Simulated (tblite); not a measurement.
# C7H16PSi: the cost of one run

Computed with tblite 0.8.0 and PySCF 2.14.0, with density-fitted response routines of our own, on a single molecule in the gas phase. Atoms are numbered from 0 throughout.

## Step 1: Starting geometry

25 atoms, charge 1, multiplicity 1; geometry from: force field or distance geometry start.

Bonds of the start (Å): C0–C1 1.51, C1–P2 1.77, P2–C3 1.81, P2–C4 1.81, C4–C5 1.48, C5–C6 1.28, C6–Si7 1.88, C6–C8 1.47, C8–P2 1.84, C0–H9 1.11, C0–H10 1.12, C0–H11 1.12, C1–H12 1.09, C1–H13 1.12, C3–H14 1.10, C3–H15 1.13, C3–H16 1.09, C4–H17 1.10, C4–H18 1.12, C5–H19 1.13, Si7–H20 1.46, Si7–H21 1.48, Si7–H22 1.45, C8–H23 1.13, C8–H24 1.09.

## Step 2: Optimising the geometry with GFN2-xTB

The job: settings as JSON, then the geometry in Å.

```
{"job": {"kind": "relax", "xc": "GFN2-xTB", "basis": "xTB"}, "charge": 1, "multiplicity": 1}
C     -3.195900     0.230500    -0.395400
C     -2.188400    -0.896100    -0.415200
P     -0.641700    -0.263200     0.170800
C     -0.666400     1.437200     0.797000
C      0.328300    -1.371100     1.224600
C      1.649000    -0.745200     0.999100
C      1.837300    -0.196300    -0.146800
Si     3.446600     0.653500    -0.623700
C      0.706200    -0.272800    -1.078000
H     -4.239000    -0.138500    -0.463800
H     -3.081500     0.708600     0.611200
H     -2.956900     1.003200    -1.163100
H     -2.191500    -1.344800    -1.411500
H     -2.562300    -1.685600     0.280500
H     -1.081800     1.490000     1.814600
H      0.419400     1.708400     0.929800
H     -1.058900     2.169700     0.086200
H     -0.010900    -1.378200     2.271100
H      0.322600    -2.400800     0.787000
H      2.428000    -0.763300     1.813300
H      3.422800     0.852500    -2.068700
H      3.374800     1.988200     0.019300
H      4.610900    -0.048700    -0.110500
H      0.711400    -1.282400    -1.592600
H      0.607000     0.569500    -1.768700
```

Started as:

```bash
OMP_NUM_THREADS=1 python probes_run.py task.json out
```

The driver reads the jobs from task.json and runs them one after another.

Q: Estimate the wall time and peak memory of this first job on 1 thread of Arm Neoverse V2, shared host.

About 1.3 s, with a peak of 0.18 GiB.
